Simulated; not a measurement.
# H4NF: a trial structure relaxed, part 2 of 4

Aim: relax H4NF from this start, HoCdCu4 type (F-43m, No. 216), and see where it ends.

DFT r2SCAN, scalar-relativistic, plane waves, PAW.

### Step 3. Rough relaxation on the coarse mesh

Contents of input.yaml:

```yaml
crystal:
  lattice:
    - [0.0, 3.073510683, 3.073510683]
    - [3.073510683, 0.0, 3.073510683]
    - [3.073510683, 3.073510683, 0.0]
  atoms:
    - { symbol: H, position: [0.62577, 0.12269, 0.62577] }
    - { symbol: H, position: [0.62577, 0.62577, 0.12269] }
    - { symbol: H, position: [0.62577, 0.62577, 0.62577] }
    - { symbol: H, position: [0.12269, 0.62577, 0.62577] }
    - { symbol: "N", position: [0.25, 0.25, 0.25], spin: 2.5 }
    - { symbol: F, position: [0.0, 0.0, 0.0], spin: 0.23 }
basis:
  ecutwfc: 500
kpoints:
  mp_grid: { grid: [6, 6, 6] }
hamiltonian:
  xc: r2scan
scf:
  occupations: { method: gaussian, width: 0.1 }
  lower_state_search: "off"
output:
  forces: true
  stress: true
  eigenvalues: true
  populations: true
magnetization:
  spin_polarized: true
relax:
  adjacent_minimum: "off"
  f_tol: 0.04
  max_steps: 70
  cell: { stress_tol: 0.4 }
```

The run is started by

```console
$ dft run input.yaml --threads 1 --pin off --max-ram 2560MiB --backend cpu --events-out ev --progress --plain --runs-dir out
```

Standard output:

```text
Warning: RAYON_NUM_THREADS=1 ignored (pool sized by the plan → 1); use --threads N
Engine: dft, aarch64-unknown-linux-gnu
Pseudopotentials: kind: paw
Pseudopotential: H, paw, valence charge 1, recommended cutoff 500 eV (meta_gga), H.paw
Pseudopotential: N, paw, valence charge 5, recommended cutoff 500 eV (meta_gga), N.paw
Pseudopotential: F, paw, valence charge 7, recommended cutoff 500 eV (meta_gga), F.paw
Functional definition: r2SCAN
  parameter k0 = 0.174
  parameter k1 = 0.065
  parameter a1 = 4.9479
  exchange = r2scan_x(k0 = k0, k1 = k1, a1 = a1)
  correlation = r2scan_c
Crystal: 6 atoms, lattice volume = 58.068 Å³
Basis set: ecut = 500 eV, 1459 PW (Γ), exchange–correlation on 128×128×128 points (64 copies of the dense FFT grid, shifted against one another)
Bands: 16, of which v1, the nominal top of the filled ones, is band 8 counted from 1 (7 counted from 0)
Symmetry: 24 space group operations
Space group: F-43m (ITA 216), of the structure as read, at distance tolerance 3.9e-5 Å
Magnetic group: BNS 216.74 (UNI 1576), of the structure as read, at distance tolerance 3.9e-5 Å
k-points: 16 of 216 (time reversal used)
Non-local potential: H, projectors of the file, l = 0: 2, l = 1: 1
Non-local potential: N, projectors of the file, l = 0: 2, l = 1: 2, l = 2: 1
Non-local potential: F, projectors of the file, l = 0: 2, l = 1: 2, l = 2: 1
PAW form: soft (Blöchl's): semilocal exchange-correlation on the pseudo side does not see the compensation charge
PAW frozen core: N, regenerated for the run's functional (the file was generated under x = pbe(κ = 0.804, μ = 0.2195149727645171), c = pbe(β = 0.06672455060314922))
PAW frozen core: F, regenerated for the run's functional (the file was generated under x = pbe(κ = 0.804, μ = 0.2195149727645171), c = pbe(β = 0.06672455060314922))
PAW one-centre angular grid: H, 302 points (default); XC on 160 Gauss nodes
PAW one-centre angular grid: N, 302 points (default); XC on 160 Gauss nodes
PAW one-centre angular grid: F, 302 points (default); XC on 160 Gauss nodes
Starting moments: Σ|m| = 2.73 μB on 2 of 6 sites
Initial wavefunctions: pseudopotential atomic-orbital guess
Functional: x = r2scan, c = r2scan; τ floored in thin density (d = 2e-4 eV/Å³)
SCF iter   1: F=-1241.790717 eV  HF=-1242.908284 eV  |F-HF|=1.12e0  |Δ(HF+E_count)|=         —  Δρ=3.26e-2 (↑3.10e-2 ↓3.26e-2)  dr2=1.71e0  dr2_τ=1.27e-1  dr2_m=1.34e-1  M=2.901 μB ∫|m|=2.923 μB  β_m=1.00  ethr=3.10e-3  ⟨swp⟩=5.1  Hψ=2429  notcnv=0
preconditioner: auto → Kerker (q_TF=auto, 2.201 Å⁻¹)  [metal: Δε(μ)=0.085 eV  Ē_g=11.622 eV  σ=0.100 eV  W_gap=0.45  n_scr=14 (ndim 8)  ℏωp=18.2 eV  f_vac=0.000  D(μ)=2.35/eV (n_scr^D=14)]
spin=Collinear: Kerker preconditioning applied to the charge; magnetization (m = ρ↑ − ρ↓) channel mixes plain (no charge-response kernel on spin).
SCF iter   2: F=-1242.793447 eV  HF=-1242.947721 eV  |F-HF|=1.54e-1  |Δ(HF+E_count)|=   3.94e-2  Δρ=1.71e-2 (↑1.55e-2 ↓1.71e-2)  dr2=3.97e-1  dr2_τ=1.60e-2  dr2_m=5.36e-2  M=2.587 μB ∫|m|=2.844 μB  β_m=0.30  ethr=3.10e-3  ⟨swp⟩=2.2  Hψ=1294  notcnv=0  defer=96  κ⁻¹=1.0e0(r=1)
SCF iter   3: F=-1242.939690 eV  HF=-1242.958119 eV  |F-HF|=1.84e-2  |Δ(HF+E_count)|=   1.04e-2  Δρ=1.17e-2 (↑1.17e-2 ↓8.26e-3)  dr2=1.45e-1  dr2_τ=1.31e-3  dr2_m=2.11e-2  M=2.607 μB ∫|m|=2.860 μB  β_m=0.30  ethr=2.48e-3  ⟨swp⟩=2.0  Hψ=699  notcnv=0  defer=96  κ⁻¹=2.2e-2(r=2)
SCF iter   4: F=-1242.985159 eV  HF=-1242.974496 eV  |F-HF|=1.07e-2  |Δ(HF+E_count)|=   1.64e-2  Δρ=6.05e-3 (↑6.05e-3 ↓3.47e-3)  dr2=1.97e-2  dr2_τ=1.42e-3  dr2_m=6.19e-3  M=2.574 μB ∫|m|=2.831 μB  β_m=0.30  ethr=9.06e-4  ⟨swp⟩=2.0  Hψ=889  notcnv=0  defer=96  κ⁻¹=2.7e-4(r=3)
SCF iter   5: F=-1242.951462 eV  HF=-1242.997013 eV  |F-HF|=4.56e-2  |Δ(HF+E_count)|=   2.25e-2  Δρ=7.42e-3 (↑7.03e-3 ↓7.42e-3)  dr2=7.07e-2  dr2_τ=1.53e-3  dr2_m=1.18e-2  M=2.561 μB ∫|m|=2.867 μB  β_m=0.30  ethr=1.23e-4  ⟨swp⟩=2.0  Hψ=1110  notcnv=0  defer=97  κ⁻¹=5.0e-5(r=4)
SCF iter   6: F=-1242.993066 eV  HF=-1242.990676 eV  |F-HF|=2.39e-3  |Δ(HF+E_count)|=   6.34e-3  Δρ=2.89e-3 (↑2.89e-3 ↓2.64e-3)  dr2=2.19e-3  dr2_τ=2.88e-4  dr2_m=3.56e-3  M=2.558 μB ∫|m|=2.863 μB  β_m=0.30  ethr=1.23e-4  ⟨swp⟩=2.4  Hψ=928  notcnv=0  defer=97  κ⁻¹=1.6e-5(r=5)
SCF iter   7: F=-1242.994358 eV  HF=-1242.992655 eV  |F-HF|=1.70e-3  |Δ(HF+E_count)|=   1.98e-3  Δρ=2.50e-3 (↑1.55e-3 ↓2.50e-3)  dr2=9.39e-4  dr2_τ=6.07e-5  dr2_m=2.09e-3  M=2.537 μB ∫|m|=2.867 μB  β_m=1.20  ethr=1.37e-5  ⟨swp⟩=2.2  Hψ=889  notcnv=0  defer=97
Mixer restart at iter 7: flushing history
spin-set hold released at iteration 7 (site moments contracting): the magnetisation degrees of freedom join the quasi-Newton model from the next iteration; the mixer history was flushed
SCF iter   8: F=-1242.997315 eV  HF=-1242.995963 eV  |F-HF|=1.35e-3  |Δ(HF+E_count)|=   3.31e-3  Δρ=1.04e-3 (↑7.92e-4 ↓1.04e-3)  dr2=4.76e-4  dr2_τ=1.75e-5  dr2_m=3.92e-4  M=2.482 μB ∫|m|=2.907 μB  β_m=1.20  ethr=5.87e-6  ⟨swp⟩=2.0  Hψ=801  notcnv=0  defer=97  κ⁻¹=1.0e0(r=1)
SCF iter   9: F=-1243.000013 eV  HF=-1242.998781 eV  |F-HF|=1.23e-3  |Δ(HF+E_count)|=   2.82e-3  Δρ=1.01e-3 (↑8.11e-4 ↓1.01e-3)  dr2=5.11e-4  dr2_τ=8.32e-6  dr2_m=3.79e-4  M=2.411 μB ∫|m|=2.955 μB  β_m=1.20  ethr=2.97e-6  ⟨swp⟩=2.0  Hψ=749  notcnv=0  defer=97  κ⁻¹=9.3e-2(r=2)
SCF iter  10: F=-1243.000309 eV  HF=-1242.999122 eV  |F-HF|=1.19e-3  |Δ(HF+E_count)|=   3.41e-4  Δρ=1.02e-3 (↑8.15e-4 ↓1.02e-3)  dr2=5.43e-4  dr2_τ=8.14e-6  dr2_m=3.82e-4  M=2.403 μB ∫|m|=2.961 μB  β_m=1.20  ethr=2.97e-6  ⟨swp⟩=1.0  Hψ=543  notcnv=0  defer=97  κ⁻¹=5.7e-4(r=3)
SCF iter  11: F=-1242.994325 eV  HF=-1242.991937 eV  |F-HF|=2.39e-3  |Δ(HF+E_count)|=   7.18e-3  Δρ=1.25e-3 (↑1.09e-3 ↓1.25e-3)  dr2=4.95e-4  dr2_τ=2.09e-5  dr2_m=6.54e-4  M=2.552 μB ∫|m|=2.854 μB  β_m=1.20  ethr=2.97e-6  ⟨swp⟩=2.0  Hψ=846  notcnv=0  defer=97  κ⁻¹=5.7e-4(r=4)
SCF iter  12: F=-1243.000504 eV  HF=-1242.999004 eV  |F-HF|=1.50e-3  |Δ(HF+E_count)|=   7.07e-3  Δρ=9.89e-4 (↑8.42e-4 ↓9.89e-4)  dr2=3.35e-4  dr2_τ=1.13e-5  dr2_m=4.01e-4  M=2.403 μB ∫|m|=2.965 μB  β_m=1.20  ethr=2.97e-6  ⟨swp⟩=2.0  Hψ=977  notcnv=0  defer=97  κ⁻¹=1.5e-4(r=5)
SCF iter  13: F=-1243.004976 eV  HF=-1243.004573 eV  |F-HF|=4.03e-4  |Δ(HF+E_count)|=   5.57e-3  Δρ=4.72e-4 (↑4.72e-4 ↓4.62e-4)  dr2=1.95e-4  dr2_τ=5.88e-6  dr2_m=7.60e-5  M=2.274 μB ∫|m|=3.088 μB  β_m=1.20  ethr=2.09e-6  ⟨swp⟩=2.2  Hψ=1094  notcnv=0  defer=97  κ⁻¹=1.0e-4(r=6)
SCF iter  14: F=-1243.004544 eV  HF=-1243.004166 eV  |F-HF|=3.77e-4  |Δ(HF+E_count)|=   4.07e-4  Δρ=5.51e-4 (↑4.61e-4 ↓5.51e-4)  dr2=2.34e-4  dr2_τ=5.97e-6  dr2_m=1.09e-4  M=2.297 μB ∫|m|=3.063 μB  β_m=1.20  ethr=1.22e-6  ⟨swp⟩=2.1  Hψ=817  notcnv=0  defer=97  κ⁻¹=5.4e-5(r=7)
SCF iter  15: F=-1243.002789 eV  HF=-1243.002501 eV  |F-HF|=2.88e-4  |Δ(HF+E_count)|=   1.67e-3  Δρ=1.23e-3 (↑1.23e-3 ↓1.13e-3)  dr2=8.92e-4  dr2_τ=4.46e-5  dr2_m=6.07e-4  M=2.335 μB ∫|m|=3.021 μB  β_m=1.20  ethr=1.22e-6  ⟨swp⟩=2.0  Hψ=785  notcnv=0  defer=97  κ⁻¹=2.8e-5(r=8)
SCF iter  16: F=-1243.005066 eV  HF=-1243.004973 eV  |F-HF|=9.33e-5  |Δ(HF+E_count)|=   2.47e-3  Δρ=2.48e-4 (↑2.48e-4 ↓2.32e-4)  dr2=4.24e-5  dr2_τ=1.03e-6  dr2_m=2.57e-5  M=2.210 μB ∫|m|=3.153 μB  β_m=1.20  ethr=1.22e-6  ⟨swp⟩=2.9  Hψ=1009  notcnv=0  defer=97  κ⁻¹=1.5e-5(r=8)
SCF iter  17: F=-1243.005153 eV  HF=-1243.005109 eV  |F-HF|=4.36e-5  |Δ(HF+E_count)|=   1.36e-4  Δρ=2.05e-4 (↑2.05e-4 ↓2.04e-4)  dr2=2.68e-5  dr2_τ=1.40e-6  dr2_m=1.89e-5  M=2.218 μB ∫|m|=3.145 μB  β_m=1.20  ethr=2.65e-7  ⟨swp⟩=2.1  Hψ=647  notcnv=0  defer=97  κ⁻¹=1.5e-5(r=8)
SCF iter  18: F=-1243.005208 eV  HF=-1243.005188 eV  |F-HF|=1.99e-5  |Δ(HF+E_count)|=   7.91e-5  Δρ=1.03e-4 (↑8.96e-5 ↓1.03e-4)  dr2=8.14e-6  dr2_τ=1.77e-7  dr2_m=3.92e-6  M=2.225 μB ∫|m|=3.139 μB  β_m=1.20  ethr=1.67e-7  ⟨swp⟩=2.0  Hψ=622  notcnv=0  defer=97  κ⁻¹=8.2e-5(r=8)
SCF iter  19: F=-1243.005247 eV  HF=-1243.005247 eV  |F-HF|=2.91e-7  |Δ(HF+E_count)|=   5.90e-5  Δρ=5.78e-5 (↑5.78e-5 ↓5.08e-5)  dr2=3.00e-6  dr2_τ=1.04e-7  dr2_m=1.11e-6  M=2.237 μB ∫|m|=3.128 μB  β_m=1.20  ethr=5.09e-8  ⟨swp⟩=2.0  Hψ=655  notcnv=0  defer=97  κ⁻¹=4.4e-5(r=8)
SCF iter  20: F=-1243.005254 eV  HF=-1243.005252 eV  |F-HF|=1.29e-6  |Δ(HF+E_count)|=   5.27e-6  Δρ=1.44e-5 (↑1.33e-5 ↓1.44e-5)  dr2=9.27e-8  dr2_τ=5.73e-9  dr2_m=8.07e-8  M=2.244 μB ∫|m|=3.121 μB  β_m=1.20  ethr=6.25e-10  ⟨swp⟩=7.6  Hψ=2808  notcnv=0  κ⁻¹=2.5e-6(r=8)
SCF iter  21: F=-1243.005254 eV  HF=-1243.005254 eV  |F-HF|=3.70e-7  |Δ(HF+E_count)|=   1.10e-6  Δρ=7.76e-6 (↑7.58e-6 ↓7.76e-6)  dr2=8.27e-8  dr2_τ=2.89e-9  dr2_m=1.48e-8  M=2.243 μB ∫|m|=3.122 μB  β_m=1.20  ethr=5.80e-10  ⟨swp⟩=5.0  Hψ=2033  notcnv=0  κ⁻¹=2.4e-6(r=8)
SCF iter  22: F=-1243.005254 eV  HF=-1243.005254 eV  |F-HF|=1.40e-7  |Δ(HF+E_count)|=   3.52e-7  Δρ=2.67e-6 (↑2.29e-6 ↓2.67e-6)  dr2=9.77e-9  dr2_τ=1.05e-10  dr2_m=4.73e-10  M=2.243 μB ∫|m|=3.122 μB  ethr=5.17e-10  ⟨swp⟩=4.4  Hψ=1877  notcnv=0
SCF 1 converged in 22 iterations: F = -1243.005254 eV  dr2 = 9.77e-9
relax step   1: F+E_penalty+E_count = -1243.00525400 eV  Δ(F+E_penalty+E_count) = +0.000e0 eV  max|allowed force component| = 2.313e-1 eV/Å  Δτ_max = 0.0000 Å  P = -14.095 GPa  Ω = 58.068 Å³  (22 SCF iters, dr2 threshold 1.00e-7 eV, accepted)
[... from here on, the SCF cycles and remarks between the steps are left out ...]
relax step   2: F+E_penalty+E_count = -1243.90103376 eV  Δ(F+E_penalty+E_count) = -8.958e-1 eV  max|allowed force component| = 5.981e-1 eV/Å  Δτ_max = 0.0540 Å  P = -14.626 GPa  Ω = 49.983 Å³  energy of the carried Pulay correction = +2.901e-3 eV  (10 SCF iters, dr2 threshold 6.00e-7 eV, accepted)
relax step   3: F+E_penalty+E_count = -1245.27303927 eV  Δ(F+E_penalty+E_count) = -1.372e0 eV  max|allowed force component| = 8.578e-1 eV/Å  Δτ_max = 0.1500 Å  P = -12.281 GPa  Ω = 42.685 Å³  energy of the carried Pulay correction = +5.921e-3 eV  (10 SCF iters, dr2 threshold 6.00e-7 eV, accepted)
relax step   4: F+E_penalty+E_count = -1246.44373511 eV  Δ(F+E_penalty+E_count) = -1.171e0 eV  max|allowed force component| = 5.168e-1 eV/Å  Δτ_max = 0.1950 Å  P = -6.730 GPa  Ω = 38.738 Å³  energy of the carried Pulay correction = +7.745e-3 eV  (9 SCF iters, dr2 threshold 6.00e-7 eV, accepted)
relax step   5: F+E_penalty+E_count = -1246.16606601 eV  Δ(F+E_penalty+E_count) = +2.777e-1 eV  max|allowed force component| = 1.481e0 eV/Å  Δτ_max = 0.1955 Å  P = +7.205 GPa  Ω = 35.903 Å³  energy of the carried Pulay correction = +9.148e-3 eV  (8 SCF iters, dr2 threshold 6.00e-7 eV, rejected (line search))
relax step   6: F+E_penalty+E_count = -1246.60119494 eV  Δ(F+E_penalty+E_count) = -1.575e-1 eV  max|allowed force component| = 2.660e-1 eV/Å  Δτ_max = 0.0336 Å  P = -0.505 GPa  Ω = 35.605 Å³  energy of the carried Pulay correction = +9.300e-3 eV  (10 SCF iters, accepted)
relax step   7: F+E_penalty+E_count = -1246.63278226 eV  Δ(F+E_penalty+E_count) = -3.159e-2 eV  max|allowed force component| = 7.052e-3 eV/Å  Δτ_max = 0.0400 Å  P = -0.298 GPa  Ω = 36.188 Å³  energy of the carried Pulay correction = +9.003e-3 eV  (6 SCF iters, dr2 threshold 6.00e-7 eV, accepted)
relax step   8: F+E_penalty+E_count = -1246.62287863 eV  Δ(F+E_penalty+E_count) = +9.904e-3 eV  max|allowed force component| = 7.816e-3 eV/Å  Δτ_max = 0.0000 Å  P = -0.316 GPa  Ω = 36.188 Å³  stress off target by 3.16e-1 GPa  SCF on the basis re-selected at this cell (its energy is not comparable with the rows above)  (7 SCF iters)
basis re-selected at this cell: Δ(F+E_penalty+E_count) = +9.904e-3 eV, ΔP = -0.017 GPa vs the last step (what re-selecting the basis moved, of the pressure what is left beyond the Pulay correction that the steps carried, after the strain that the cell walked since its last selection, with what the two solves' SCF thresholds leave and, on support functions, any second-order correction that the steps lacked; it is no measure of the basis error at this ecutwfc). The dense FFT grid was sized anew with the basis: this SCF ran on 30×30×30 points, the steps before it on 32×32×32, so part of this shift can come from that change (see relax.cell in the input reference). This SCF's stress stands 3.16e-1 GPa from its target on what of the cell is left free (relax.cell.stress_tol is 4.00e-1 GPa) and its largest allowed force component is 7.82e-3 eV/Å (relax.f_tol is 4.00e-2 eV/Å): within both
SCF converged after 7 iterations
Stability not checked: this state was not tested for a lower state beside it, because the mixer in use, unlike msr1, does not test its closes by its own steps (another_mixer; see scf.mixing.algorithm and scf.lower_state_search)
Magnetization: 2.0000 μB (9.0000 up, 7.0000 down)
Absolute magnetization: 2.6723 μB (∫|ρ↑−ρ↓|, with the PAW one-centre terms)
Spin contamination: 0.2385 ħ² per cell (⟨S²⟩ above its minimum at these occupations)
Per-site moments (μB) at R_I (Å): [(-0.032210855447313766, 0.48912918994964494), (-0.032210855447313745, 0.48912918994964494), (-0.032210855447313745, 0.48912918994964494), (-0.032210855447313703, 0.48912918994964494), (1.829757587282025, 0.9378509309000068), (0.2877601488209217, 0.8843111914554682)]
Free energy (F): -1246.622879 eV
Harris-Foulkes:  -1246.622879 eV  (|F-HF|=3.09e-9)
Internal energy: -1246.620080 eV  (E = F + TS)
E sigma→0 (E₀):  -1246.621479 eV
Entropy (-TS):   -0.002799 eV (-0.466 meV/atom)
Fermi energy:    3.122698 eV
--- Per-component energies (eV) ---
  E_band       = -87.080983
  E_kinetic    = 373.442631
  E_local      = -872.586721  (includes V_loc(G=0)·N_el)
  E_nonlocal   = 125.690304
  E_hartree    = 300.987106
  E_xc         = -167.927451
  E_vxc        = -242.362311  (∫ρ·V_xc dr)
  E_paw        = -331.878749  (= ΣΔE_a)
  E_vpaw       = -89.184260  (= ΣTr[D̂ρ^β])
  E_aug_tail   = -0.000079  (compensation charges beyond the density's cutoff)
  E_vtau       = 15.945360  (kinetic-family band-sum trace: ∫τ·v_τ [+ j·A + Jᵃ·Aᵃ] dr)
  E_ewald      = -674.286165
  E_core_change = -0.060956  (= ΣΔE_core)
  E_smearing   = -0.002799  (= −TS)
  E_closure    = -0.000000  (closes the sum)
  Σ components = -1246.622879   (vs F -1246.622879, Δ=0.00e0)
--- Forces (eV/Å), atoms counted from 1 ---
  atom   1  H     -0.00781604     0.00781604    -0.00781604
  atom   2  H     -0.00781604    -0.00781604     0.00781604
  atom   3  H      0.00781604     0.00781604     0.00781604
  atom   4  H      0.00781604    -0.00781604    -0.00781604
  atom   5  N      0.00000000    -0.00000000    -0.00000000
  atom   6  F      0.00000000    -0.00000000    -0.00000000
  max |Σ_I F_I| component: 1.99e-16 eV/Å
--- Stress (GPa, compression-positive) ---
       -0.315683      -0.000000      -0.000000
       -0.000000      -0.315683      -0.000000
       -0.000000      -0.000000      -0.315683
  P = ⅓ Tr σ = -0.3157 GPa (-3.157 kbar)
--- Band table (eV; the first three rows and the last of 32) ---
  k-point 0 ↑: bands = ["-21.5103", "-12.7584", "-7.7644", "-1.7764", "-1.7764", "-1.7764", "0.3246", "0.3246", "0.3246", "6.6267", "6.6267", "6.6267", "12.5967", "18.1016", "18.1016", "18.2410"]
  k-point 1 ↑: bands = ["-21.4506", "-12.7465", "-8.0793", "-1.9458", "-1.9458", "-1.9454", "0.5162", "0.5162", "0.8409", "5.9011", "6.4211", "6.4211", "13.9397", "18.1594", "18.5040", "18.5040"]
  k-point 2 ↑: bands = ["-21.3287", "-12.6732", "-8.8264", "-2.2049", "-2.2049", "-1.6574", "0.7807", "0.7807", "1.2017", "4.9853", "6.1343", "6.1343", "15.3181", "19.2639", "19.2639", "20.0644"]
  k-point 15 ↓: bands = ["-20.5458", "-9.7973", "-8.3073", "-2.7443", "-1.2883", "0.0178", "0.9606", "3.1238", "4.8234", "6.6157", "7.8435", "8.0824", "16.4012", "20.4284", "20.6355", "21.9407"]
--- Relaxed structure (7 steps of the walk, 6 accepted, 1 SCFs on fresh bases) ---
  F+E_penalty+E_count = -1246.62287863 eV   max|allowed force component| = 7.816e-3 eV/Å   (the final SCF, on the basis selected at the relaxed cell)
  cell:  # Å, volume = 36.1883 Å³
    - [2.222717207067825e-33, 2.625301757162958, 2.625301757162958]
    - [2.625301757162958, 1.3096000523793522e-33, 2.625301757162958]
    - [2.625301757162958, 2.625301757162958, 7.238921892720069e-35]
  atoms:
    - { symbol: H, position: [0.6701554256783826, -0.010466277035147464, 0.6701554256783826] }
    - { symbol: H, position: [0.6701554256783826, 0.6701554256783826, -0.010466277035147464] }
    - { symbol: H, position: [0.6701554256783827, 0.6701554256783825, 0.6701554256783826] }
    - { symbol: H, position: [-0.010466277035147464, 0.6701554256783826, 0.6701554256783826] }
    - { symbol: N, position: [0.25, 0.25, 0.25] }
    - { symbol: F, position: [1.8813702579830257e-19, 5.644110773949149e-19, -5.644110773949126e-19] }
--- Löwdin populations: 6 sites ---
  site symbol       q [e]    m [muB]
     0      H      0.7442    -0.1050
     1      H      0.7442    -0.1050
     2      H      0.7442    -0.1050
     3      H      0.7442    -0.1050
     4      N      5.3367     2.1597
     5      F      7.5239     0.2714
  spilling = 0.010172 (of n_electrons = 16.000000)
```

Wall time 98 s (1 thread of Arm Neoverse V1, shared host); peak memory 0.47 GiB.

Step by step:

```
step  E - E(step 1) (eV/cell)  largest force component (eV/Å)  pressure (GPa)  volume (Å³)
   1                   0.0000                          0.2313          -14.10        58.07
   2                  -0.8958                          0.5981          -14.63        49.98
   3                  -2.2678                          0.8578          -12.28        42.69
   4                  -3.4385                          0.5168           -6.73        38.74
   5                  -3.1608                          1.4813            7.20        35.90
   6                  -3.5959                          0.2660           -0.51        35.61
   7                  -3.6275                          0.0071           -0.30        36.19
   8                  -3.6176                          0.0078           -0.32        36.19
```

Step 1 is the start. Step 8 repeats the geometry before it on a plane-wave basis chosen anew for that cell, so its energy need not be comparable with the rows above. Step 5 was tried and not accepted.

Lengths and angles in the start's conventional setting:

|  | before | after | change |
| --- | --- | --- | --- |
| a (Å) | 6.147 | 5.251 | -14.6 % |
| b (Å) | 6.147 | 5.251 | -14.6 % |
| c (Å) | 6.147 | 5.251 | -14.6 % |
| volume (Å³/atom) | 9.68 | 6.03 | -37.7 % |
| shortest distance (Å) | 2.160 | 1.186 | -45.1 % |
| space group (0.01 Å) | F-43m | F-43m | same |

The run keeps the 24 symmetry operations of the start, so it could not have lowered the symmetry.

By site:

```tsv
atom	moment in the atom's sphere (μB)	Löwdin electrons
H1	-0.03	0.74
H2	-0.03	0.74
H3	-0.03	0.74
H4	-0.03	0.74
N5	1.83	5.34
F6	0.29	7.52
```

The Löwdin counts miss 0.16 of the 16 electrons, which the atomic orbitals do not span, so they are no charges.

(Continued in part 3 of 4.)
